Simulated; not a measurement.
# Ge3Sb2: a trial structure relaxed, part 2 of 2

Aim: relax Ge3Sb2 from this start, anti-tetradymite type (R-3m, No. 166), and see where it ends.

DFT PBE, scalar-relativistic, plane waves, PAW. The steps go on from the part before.

## (4) Relaxing cell and atoms

Contents of input.yaml:

```yaml
crystal:
  lattice:
    - [2.0478068614, 1.1823018427, 8.1988196337]
    - [-2.0478068614, 1.1823018427, 8.1988196337]
    - [0.0, -2.3646036854, 8.1988196337]
  atoms:
    - { symbol: Ge, position: [0.0, 0.0, 0.0] }
    - { symbol: Ge, position: [0.1977622463, 0.1977622463, 0.1977622463] }
    - { symbol: Ge, position: [0.8022377537, 0.8022377537, 0.8022377537] }
    - { symbol: Sb, position: [0.4034276212, 0.4034276212, 0.4034276212] }
    - { symbol: Sb, position: [0.5965723788, 0.5965723788, 0.5965723788] }
basis:
  ecutwfc: 420
kpoints:
  mp_grid: { grid: [12, 12, 12] }
hamiltonian:
  xc: pbe
scf:
  occupations: { method: gaussian, width: 0.1 }
output:
  forces: true
  stress: true
  eigenvalues: true
  write_density: true
  write_potential: true
  elf: true
  volumetric_format: npy
relax:
  adjacent_minimum: "off"
  f_tol: 0.01
  max_steps: 80
  cell: { stress_tol: 0.05 }
```

Launch:

```sh
> dft run input.yaml --threads 1 --pin off --max-ram 2560MiB --backend cpu --events-out ev --progress --plain --runs-dir out
```

What it wrote:

```text
Warning: RAYON_NUM_THREADS=1 ignored (pool sized by the plan → 1); use --threads N
basis.fft_grid_basis auto: the FFT boxes are laid along the combinations [[1, -1, 0], [0, 1, 0], [0, -1, 1]] of the cell's own vectors, 4.096, 8.533 and 4.096 Å long. The dense box has 30×60×30 points. Along the cell's own vectors, as sized, it would have 60×60×60, 4.00 times as many. Of the 12 symmetry operations that the crystal satisfies within crystal.symmetry.tolerance (time reversal apart; of a slab, those that keep its plane) the dense box along the cell's own vectors carries 12, and the one as laid loses 8 of those. basis.fft_grid_basis: typed keeps the cell's own vectors: state it where this run's energies or levels are differenced outside the engine with another run's, or held beside a run that keeps those vectors. Those combinations have planes normal to reciprocal vector 3, as the cell's own vectors have. Each planar average written beside output.write_density, output.write_potential has a row for each plane of the box: 30. The volumetric files lie along those combinations, not along the cell's own vectors: a cube or XSF file states them, and fields.json those of NumPy files.
Engine: dft, aarch64-unknown-linux-gnu
Pseudopotentials: kind: paw
Pseudopotential: Ge, paw, valence charge 14, recommended cutoff 420 eV (normal), Ge.paw
Pseudopotential: Sb, paw, valence charge 15, recommended cutoff 420 eV (normal), Sb.paw
Functional definition: PBE
  parameter kappa = 0.804
  parameter beta = 0.06672455060314922
  exchange = pbe_x(kappa = kappa, mu = beta*pi^2/3)
  correlation = pbe_c(beta = beta)
Crystal: 5 atoms, lattice volume = 119.102 Å³
Basis set: ecut = 420 eV, 2307 PW (Γ), FFT grids on a1−a2, a2, −a2+a3, exchange–correlation on 60×120×60 points (8 copies of the dense FFT grid, shifted against one another)
Bands: 44, of which v1, the nominal top of the filled ones, is band 36 counted from 1 (35 counted from 0)
Symmetry: 12 space group operations
Space group: R-3m (ITA 166), of the structure as read, at distance tolerance 4.9e-5 Å
k-points: 189 of 1728
Non-local potential: Ge, projectors of the file, l = 0: 2, l = 1: 2, l = 2: 3, l = 3: 1
Non-local potential: Sb, projectors of the file, l = 0: 2, l = 1: 2, l = 2: 2, l = 3: 2
PAW form: soft (Blöchl's): semilocal exchange-correlation on the pseudo side does not see the compensation charge
PAW one-centre angular grid: Ge, 590 points (default); XC on 64 Gauss nodes
PAW one-centre angular grid: Sb, 590 points (default); XC on 64 Gauss nodes
Initial density: superposition of atomic densities (neutral atoms: chi_scale 0, normalization atom), corrected by the library's trained network
Initial wavefunctions: pseudopotential atomic-orbital guess
Functional: x = pbe(κ = 0.804, μ = 0.2195149727645171), c = pbe(β = 0.06672455060314922)
SCF iter   1: F=—  HF=-25853.107994 eV  |F-HF|=—  |Δ(HF+E_count)|=         —  Δρ=1.71e-3  dr2=4.60e-3  ethr=1.77e-3  ⟨swp⟩=6.4  Hψ=31795  notcnv=0  defer=20
preconditioner: auto → Kerker (q_TF=auto, 2.509 Å⁻¹)  [metal: Δε(μ)=0.010 eV  Ē_g=8.489 eV  σ=0.100 eV  W_gap=0.06  n_scr=30 (ndim 8)  ℏωp=16.0 eV  f_vac=0.000  D(μ)=2.03/eV (n_scr^D=4)]
SCF iter   2: F=—  HF=-25853.105538 eV  |F-HF|=—  |Δ(HF+E_count)|=   2.46e-3  Δρ=9.37e-4  dr2=1.34e-3  ethr=6.39e-6  ⟨swp⟩=2.0  Hψ=16520  notcnv=0  defer=25
SCF iter   3: F=—  HF=-25853.105473 eV  |F-HF|=—  |Δ(HF+E_count)|=   6.48e-5  Δρ=3.87e-4  dr2=2.78e-4  ethr=1.86e-6  ⟨swp⟩=2.0  Hψ=12847  notcnv=0  defer=25
SCF iter   4: F=—  HF=-25853.105448 eV  |F-HF|=—  |Δ(HF+E_count)|=   2.51e-5  Δρ=1.79e-4  dr2=5.98e-5  ethr=3.87e-7  ⟨swp⟩=2.0  Hψ=12260  notcnv=0  defer=25
SCF iter   5: F=—  HF=-25853.105455 eV  |F-HF|=—  |Δ(HF+E_count)|=   7.49e-6  Δρ=8.59e-5  dr2=1.26e-5  ethr=8.31e-8  ⟨swp⟩=2.9  Hψ=14081  notcnv=0  defer=25
SCF iter   6: F=—  HF=-25853.105459 eV  |F-HF|=—  |Δ(HF+E_count)|=   3.66e-6  Δρ=3.61e-5  dr2=1.85e-6  ethr=1.75e-8  ⟨swp⟩=2.0  Hψ=14699  notcnv=0  defer=25
SCF iter   7: F=—  HF=-25853.105459 eV  |F-HF|=—  |Δ(HF+E_count)|=   4.25e-7  Δρ=1.52e-5  dr2=2.36e-7  ethr=2.57e-9  ⟨swp⟩=2.0  Hψ=13208  notcnv=0  defer=25
SCF iter   8: F=-25853.105459 eV  HF=-25853.105459 eV  |F-HF|=1.82e-8  |Δ(HF+E_count)|=   4.83e-8  Δρ=3.71e-6  dr2=2.09e-8  ethr=1.39e-10  ⟨swp⟩=13.1  Hψ=58934  notcnv=0
SCF 1 converged in 8 iterations: F = -25853.105459 eV  dr2 = 2.09e-8
relax step   1: F+E_penalty+E_count = -25853.10545851 eV  Δ(F+E_penalty+E_count) = +0.000e0 eV  max|allowed force component| = 3.100e-2 eV/Å  Δτ_max = 0.0000 Å  P = +0.184 GPa  Ω = 119.102 Å³  (8 SCF iters, dr2 threshold 1.00e-7 eV, accepted)
Crystal: 5 atoms, lattice volume = 119.729 Å³
Basis set: ecut = 420 eV, 2331 PW (Γ), FFT grids on a1−a2, a2, −a2+a3, exchange–correlation on 60×120×60 points (8 copies of the dense FFT grid, shifted against one another)
Initial density: handed on by an earlier stage of this run
Initial wavefunctions: those handed on with the density
iter 1 solved again at ethr=8.11e-7 eV; its pass at ethr=3.10e-3 eV (dr2=5.84e-4 eV) is discarded
SCF iter   1: F=—  HF=-25853.105778 eV  |F-HF|=—  |Δ(HF+E_count)|=         —  Δρ=4.22e-4  dr2=5.74e-4  ethr=8.11e-7  ⟨swp⟩=3.0  Hψ=40153  notcnv=0
preconditioner: auto → Kerker (q_TF=auto, 2.507 Å⁻¹)  [metal: Δε(μ)=0.011 eV  Ē_g=8.460 eV  σ=0.100 eV  W_gap=0.06  n_scr=30 (ndim 8)  ℏωp=15.9 eV  f_vac=0.000  D(μ)=2.08/eV (n_scr^D=4)]
SCF iter   2: F=—  HF=-25853.105748 eV  |F-HF|=—  |Δ(HF+E_count)|=   3.03e-5  Δρ=2.55e-4  dr2=2.18e-4  ethr=7.98e-7  ⟨swp⟩=1.0  Hψ=8316  notcnv=0
SCF iter   3: F=—  HF=-25853.105736 eV  |F-HF|=—  |Δ(HF+E_count)|=   1.15e-5  Δρ=5.43e-5  dr2=4.13e-6  ethr=3.03e-7  ⟨swp⟩=1.4  Hψ=8435  notcnv=0
SCF iter   4: F=—  HF=-25853.105735 eV  |F-HF|=—  |Δ(HF+E_count)|=   1.34e-6  Δρ=2.31e-5  dr2=6.93e-7  ethr=5.73e-9  ⟨swp⟩=2.0  Hψ=13207  notcnv=0
SCF iter   5: F=-25853.105735 eV  HF=-25853.105735 eV  |F-HF|=3.42e-9  |Δ(HF+E_count)|=   2.54e-7  Δρ=8.79e-6  dr2=1.54e-7  ethr=4.25e-10  ⟨swp⟩=10.5  Hψ=55983  notcnv=0
SCF 2 converged in 5 iterations: F = -25853.105735 eV  dr2 = 1.54e-7
relax step   2: F+E_penalty+E_count = -25853.10573534 eV  Δ(F+E_penalty+E_count) = -2.768e-4 eV  max|allowed force component| = 3.209e-2 eV/Å  Δτ_max = 0.0114 Å  P = -0.153 GPa  Ω = 119.729 Å³  energy of the carried Pulay correction = -1.303e-4 eV  (5 SCF iters, dr2 threshold 3.06e-7 eV, accepted)
Crystal: 5 atoms, lattice volume = 119.454 Å³
iter 1 solved again at ethr=1.89e-7 eV; its pass at ethr=3.10e-3 eV (dr2=1.36e-4 eV) is discarded
SCF iter   1: F=—  HF=-25853.106138 eV  |F-HF|=—  |Δ(HF+E_count)|=         —  Δρ=2.07e-4  dr2=1.36e-4  ethr=1.89e-7  ⟨swp⟩=2.1  Hψ=37403  notcnv=0
preconditioner: auto → Kerker (q_TF=auto, 2.508 Å⁻¹)  [metal: Δε(μ)=0.015 eV  Ē_g=8.471 eV  σ=0.100 eV  W_gap=0.09  n_scr=30 (ndim 8)  ℏωp=15.9 eV  f_vac=0.000  D(μ)=2.08/eV (n_scr^D=4)]
SCF iter   2: F=—  HF=-25853.106133 eV  |F-HF|=—  |Δ(HF+E_count)|=   5.56e-6  Δρ=1.23e-4  dr2=5.13e-5  ethr=1.88e-7  ⟨swp⟩=1.0  Hψ=8316  notcnv=0
SCF iter   3: F=—  HF=-25853.106129 eV  |F-HF|=—  |Δ(HF+E_count)|=   3.24e-6  Δρ=2.13e-5  dr2=5.55e-7  ethr=7.12e-8  ⟨swp⟩=1.4  Hψ=8445  notcnv=0
SCF iter   4: F=—  HF=-25853.106129 eV  |F-HF|=—  |Δ(HF+E_count)|=   6.34e-8  Δρ=9.38e-6  dr2=9.83e-8  ethr=8.94e-11  ⟨swp⟩=11.0  Hψ=57659  notcnv=0
SCF iter   5: F=-25853.106129 eV  HF=-25853.106129 eV  |F-HF|=6.31e-9  |Δ(HF+E_count)|=   4.16e-8  Δρ=3.74e-6  dr2=2.32e-8  ethr=8.94e-11  ⟨swp⟩=7.9  Hψ=45169  notcnv=0
SCF 3 converged in 5 iterations: F = -25853.106129 eV  dr2 = 2.32e-8
relax step   3: F+E_penalty+E_count = -25853.10612938 eV  Δ(F+E_penalty+E_count) = -3.940e-4 eV  max|allowed force component| = 1.836e-3 eV/Å  Δτ_max = 0.0058 Å  P = -0.010 GPa  Ω = 119.454 Å³  energy of the carried Pulay correction = -7.312e-5 eV  (5 SCF iters, dr2 threshold 6.44e-8 eV, accepted)
Initial wavefunctions: pseudopotential atomic-orbital guess (no wavefunctions were taken with the density)
iter 1 solved again at ethr=3.57e-7 eV; its pass at ethr=3.10e-3 eV (dr2=2.57e-4 eV) is discarded
SCF iter   1: F=—  HF=-25853.106105 eV  |F-HF|=—  |Δ(HF+E_count)|=         —  Δρ=8.11e-5  dr2=2.03e-7  ethr=3.57e-7  ⟨swp⟩=2.8  Hψ=49848  notcnv=0
eigensolver tolerance schedule: the retry pair's looser diagonalisation over-reported the residual by 1266.83 of it (diagonalisation noise at 0.17 of the residual, at the tolerance the schedule requests for it); recorded, not acted on — ethr = c·dr2/N_el stays at c = 1.0e-1
preconditioner: auto → Kerker (q_TF=auto, 2.508 Å⁻¹)  [metal: Δε(μ)=0.015 eV  Ē_g=8.471 eV  σ=0.100 eV  W_gap=0.08  n_scr=30 (ndim 8)  ℏωp=15.9 eV  f_vac=0.000  D(μ)=2.08/eV (n_scr^D=4)]
SCF iter   2: F=—  HF=-25853.106179 eV  |F-HF|=—  |Δ(HF+E_count)|=   7.40e-5  Δρ=4.12e-5  dr2=5.93e-8  ethr=2.82e-10  ⟨swp⟩=2.8  Hψ=15764  notcnv=0
SCF iter   3: F=—  HF=-25853.106203 eV  |F-HF|=—  |Δ(HF+E_count)|=   2.37e-5  Δρ=5.80e-6  dr2=5.38e-9  ethr=8.24e-11  ⟨swp⟩=2.0  Hψ=12424  notcnv=0
SCF iter   4: F=—  HF=-25853.106204 eV  |F-HF|=—  |Δ(HF+E_count)|=   4.11e-7  Δρ=1.14e-6  dr2=1.79e-9  ethr=7.48e-12  ⟨swp⟩=2.0  Hψ=12728  notcnv=0
SCF iter   5: F=—  HF=-25853.106204 eV  |F-HF|=—  |Δ(HF+E_count)|=   4.51e-9  Δρ=6.19e-7  dr2=4.93e-10  ethr=2.48e-12  ⟨swp⟩=2.1  Hψ=12974  notcnv=0
SCF iter   6: F=-25853.106204 eV  HF=-25853.106204 eV  |F-HF|=3.64e-12  |Δ(HF+E_count)|=   2.88e-9  Δρ=7.68e-8  dr2=8.21e-12  ethr=1.00e-12  ⟨swp⟩=4.9  Hψ=38793  notcnv=0
SCF 4 converged in 6 iterations: F = -25853.106204 eV  dr2 = 8.21e-12
relax step   4: F+E_penalty+E_count = -25853.10620353 eV  Δ(F+E_penalty+E_count) = -7.414e-5 eV  max|allowed force component| = 1.827e-3 eV/Å  Δτ_max = 0.0000 Å  P = -0.010 GPa  Ω = 119.454 Å³  stress off target by 1.35e-2 GPa  SCF on the basis re-selected at this cell (its energy is not comparable with the rows above)  (6 SCF iters)
basis re-selected at this cell: Δ(F+E_penalty+E_count) = -7.414e-5 eV, ΔP = -0.000 GPa vs the last step (what re-selecting the basis moved, of the pressure what is left beyond the Pulay correction that the steps carried, after the strain that the cell walked since its last selection, with what the two solves' SCF thresholds leave and, on support functions, any second-order correction that the steps lacked; it is no measure of the basis error at this ecutwfc). This SCF's stress stands 1.35e-2 GPa from its target on what of the cell is left free (relax.cell.stress_tol is 5.00e-2 GPa) and its largest allowed force component is 1.83e-3 eV/Å (relax.f_tol is 1.00e-2 eV/Å): within both
SCF converged after 6 iterations
Free energy (F): -25853.106204 eV
Harris-Foulkes:  -25853.106204 eV  (|F-HF|=3.64e-12)
Internal energy: -25853.095821 eV  (E = F + TS)
E sigma→0 (E₀):  -25853.101012 eV
Entropy (-TS):   -0.010382 eV (-2.076 meV/atom)
Fermi energy:    9.934217 eV
--- Per-component energies (eV) ---
  E_band       = -711.245348
  E_kinetic    = 743.895918
  E_local      = -9892.852766  (includes V_loc(G=0)·N_el)
  E_nonlocal   = 1972.295777
  E_hartree    = 4381.928364
  E_xc         = -502.721252
  E_vxc        = -384.968773  (∫ρ·V_xc dr)
  E_paw        = -15202.667518  (= ΣΔE_a)
  E_vpaw       = -1913.473053  (= ΣTr[D̂ρ^β])
  E_aug_tail   = 0.000877  (compensation charges beyond the density's cutoff)
  E_ewald      = -7352.975221
  E_smearing   = -0.010382  (= −TS)
  E_closure    = -0.000000  (closes the sum)
  Σ components = -25853.106204   (vs F -25853.106204, Δ=0.00e0)
--- Forces (eV/Å), atoms counted from 1 ---
  atom   1  Ge     0.00000000    -0.00000000     0.00000000
  atom   2  Ge     0.00000000    -0.00000000    -0.00182683
  atom   3  Ge    -0.00000000     0.00000000     0.00182683
  atom   4  Sb     0.00000000    -0.00000000    -0.00010534
  atom   5  Sb    -0.00000000     0.00000000     0.00010534
  max |Σ_I F_I| component: 5.78e-18 eV/Å
--- Stress (GPa, compression-positive) ---
       -0.013518       0.000000       0.000000
        0.000000      -0.013518       0.000000
        0.000000       0.000000      -0.001965
  P = ⅓ Tr σ = -0.0097 GPa (-0.097 kbar)
--- Band table (eV; the first three rows and the last of 189) ---
  k-point 0: bands = ["-18.9497", "-18.9497", "-18.9488", "-18.9488", "-18.9416", "-18.9397", "-18.9369", "-18.9369", "-18.9345", "-18.9345", "-14.6701", "-14.6701", "-14.6619", "-14.6610", "-14.6610", "-14.6496", "-14.6496", "-14.6073", "-14.6073", "-14.6070", "-14.5621", "-14.5570", "-14.5570", "-14.5361", "-14.5361", "-2.5387", "-0.7699", "-0.1064", "5.1100", "5.2841", "9.3509", "9.3509", "9.4570", "9.4570", "10.4272", "10.8604", "11.0466", "11.0466", "11.2377", "11.2377", "11.7945", "12.2899", "14.9612", "15.0452"]
  k-point 1: bands = ["-18.9498", "-18.9495", "-18.9490", "-18.9485", "-18.9413", "-18.9395", "-18.9369", "-18.9365", "-18.9346", "-18.9342", "-14.6704", "-14.6699", "-14.6617", "-14.6611", "-14.6609", "-14.6494", "-14.6483", "-14.6075", "-14.6063", "-14.6061", "-14.5624", "-14.5577", "-14.5572", "-14.5382", "-14.5362", "-2.4582", "-0.7164", "-0.0138", "4.9009", "5.3320", "8.4696", "8.8326", "9.1535", "9.6407", "9.8532", "10.2953", "10.6565", "11.1985", "11.5680", "12.2421", "12.8326", "13.3879", "14.3979", "14.7545"]
  k-point 2: bands = ["-18.9500", "-18.9497", "-18.9491", "-18.9480", "-18.9405", "-18.9390", "-18.9365", "-18.9354", "-18.9347", "-18.9333", "-14.6713", "-14.6695", "-14.6616", "-14.6610", "-14.6606", "-14.6489", "-14.6444", "-14.6082", "-14.6033", "-14.6033", "-14.5639", "-14.5598", "-14.5575", "-14.5440", "-14.5365", "-2.2174", "-0.5553", "0.2568", "4.3436", "5.2794", "7.7178", "8.0570", "8.3200", "8.5500", "9.2575", "9.9232", "10.5748", "11.8359", "12.9415", "13.2049", "13.4257", "13.9519", "14.1570", "14.2788"]
  k-point 188: bands = ["-18.9498", "-18.9498", "-18.9487", "-18.9487", "-18.9410", "-18.9402", "-18.9370", "-18.9370", "-18.9344", "-18.9344", "-14.6698", "-14.6698", "-14.6619", "-14.6610", "-14.6610", "-14.6500", "-14.6500", "-14.6073", "-14.6073", "-14.6070", "-14.5621", "-14.5570", "-14.5570", "-14.5361", "-14.5361", "-2.0479", "-1.9960", "2.0370", "2.1243", "7.5800", "9.3619", "9.3619", "9.5352", "9.6681", "9.6681", "10.1053", "10.1053", "10.9994", "11.3102", "13.0256", "13.0256", "13.3705", "13.3705", "13.5730"]
--- Relaxed structure (3 steps of the walk, 3 accepted, 1 SCFs on fresh bases) ---
  F+E_penalty+E_count = -25853.10620353 eV   max|allowed force component| = 1.827e-3 eV/Å   (the final SCF, on the basis selected at the relaxed cell)
  cell:  # Å, volume = 119.4539 Å³
    - [2.0457515289771346, 1.1811151959500383, 8.239559238029859]
    - [-2.0457515289771346, 1.1811151959500383, 8.239559238029859]
    - [2.267880840999254e-34, -2.3622303919000744, 8.239559238029859]
  atoms:
    - { symbol: Ge, position: [-8.708701128359719e-36, -1.145177996892774e-35, 8.415315143940993e-36] }
    - { symbol: Ge, position: [0.1978167458518914, 0.1978167458518914, 0.19781674585189143] }
    - { symbol: Ge, position: [0.8021832541481083, 0.8021832541481083, 0.8021832541481083] }
    - { symbol: Sb, position: [0.4031994938489716, 0.4031994938489716, 0.40319949384897164] }
    - { symbol: Sb, position: [0.5968005061510284, 0.5968005061510284, 0.5968005061510285] }
```

Run time: 5.1 min. Hardware: 1 thread of Arm Neoverse V1, shared host; peak memory 0.89 GiB.

Relaxation path:

| step | energy from step 1 (eV/cell) | largest force component (eV/Å) | pressure (GPa) | volume (Å³) |
| --- | --- | --- | --- | --- |
| 1 | 0.0000 | 0.0310 | 0.18 | 119.10 |
| 2 | -0.0003 | 0.0321 | -0.15 | 119.73 |
| 3 | -0.0007 | 0.0018 | -0.01 | 119.45 |
| 4 | -0.0007 | 0.0018 | -0.01 | 119.45 |

Step 1 is the start. Step 4 repeats the geometry before it on a plane-wave basis chosen anew for that cell, so its energy need not be comparable with the rows above.

Lengths and angles in the start's conventional setting:

|  | before | after | change |
| --- | --- | --- | --- |
| a (Å) | 4.096 | 4.092 | -0.1 % |
| b (Å) | 4.096 | 4.092 | -0.1 % |
| c (Å) | 24.596 | 24.719 | +0.5 % |
| volume (Å³/atom) | 23.82 | 23.89 | +0.3 % |
| shortest distance (Å) | 2.816 | 2.820 | +0.1 % |
| space group (0.01 Å) | R-3m | R-3m | same |

Forces and stress were held to the start's 12 operations: a distortion of lower symmetry was not tested.

The maps below are laid out on this run's own conventional cell (a, b, c = 4.092, 4.092, 24.719 Å).

Density in a lattice plane of the grid's cell (edges 4.09 and 24.72 Å, at 0.000 of the third edge), which holds Ge and Sb.

Values in e/Å³, 12 rows by 6 columns:
```
 0.04  0.07  0.20  0.33  0.20  0.07
 0.85  0.36  0.16  0.13  0.16  0.36
 0.17  0.16  0.20  0.26  0.20  0.16
 0.08  0.09  0.16  0.24  0.16  0.09
12.21  1.50  0.20  0.09  0.20  1.50
 0.03  0.06  0.15  0.26  0.15  0.06
12.21  1.50  0.20  0.09  0.20  1.50
 0.08  0.09  0.16  0.24  0.16  0.09
 0.17  0.16  0.20  0.26  0.20  0.16
 0.85  0.36  0.16  0.13  0.16  0.36
 0.04  0.07  0.20  0.33  0.20  0.07
56.44  1.57  0.16  0.07  0.16  1.57
```
Columns run along the first of these edges and rows up along the second, over one cell in 6 and 12 even steps from the bottom left corner. Atoms in the plane (fractional): Ge at (0.00, 0.00), Ge at (0.00, 0.20), Ge at (1.00, 0.80), Sb at (0.00, 0.40), Sb at (0.00, 0.60).

ELF in the same plane.

Ten even steps from ' ' (0.00) to '@' (0.60):
```
****######**
  ..##@@##..
##****##****
  ++**::**++
++**######**
  ..**@@**..
####******##
  --##..##--
**##******##
  ..++@@++..
**##******##
  --##..##--
####******##
  ..**@@**..
++**######**
  ++**::**++
##****##****
  ..##@@##..
****######**
++==++..++==
```
Columns run along the first of these edges and rows up along the second, over one cell in 6 and 20 even steps from the bottom left corner. Atoms in the plane (fractional): Ge at (0.00, 0.00), Ge at (0.00, 0.20), Ge at (1.00, 0.80), Sb at (0.00, 0.40), Sb at (0.00, 0.60).

Both are smooth fields of the valence electrons: close to the nuclei they are not physical.

Outside the cores ELF peaks at 0.61 on the Ge–Sb line, 1.4 Å from Ge; 0.57 on the Sb–Ge line, 1.4 Å from Sb; 0.55 on the Ge–Ge line, 1.4 Å from Ge.

## (5) Results

This closing draws on all 2 parts. Changes of volume or cell count from the first structure of part 1.

Formation energies count from the elements, computed with the same settings in runs not shown here.

```
                          quantity                                                                        value
               cell (conventional)  a = 4.092 Å, b = 4.092 Å, c = 24.719 Å, α = 90.00°, β = 90.00°, γ = 120.00°
                       space group                                                               R-3m (No. 166)
                            volume                                                                23.89 Å³/atom
                   gap on the mesh                                                                 none (metal)
formation energy from the elements                                                               +0.163 eV/atom
```

**Reading.** The space group stayed R-3m, and from the first guess the volume went from 22.10 to 23.89 Å³/atom. The formation energy of +0.16 eV/atom is positive, so the elements lie lower than this structure; another structure of the compound can lie lower. The runs treat Sb without spin-orbit coupling.
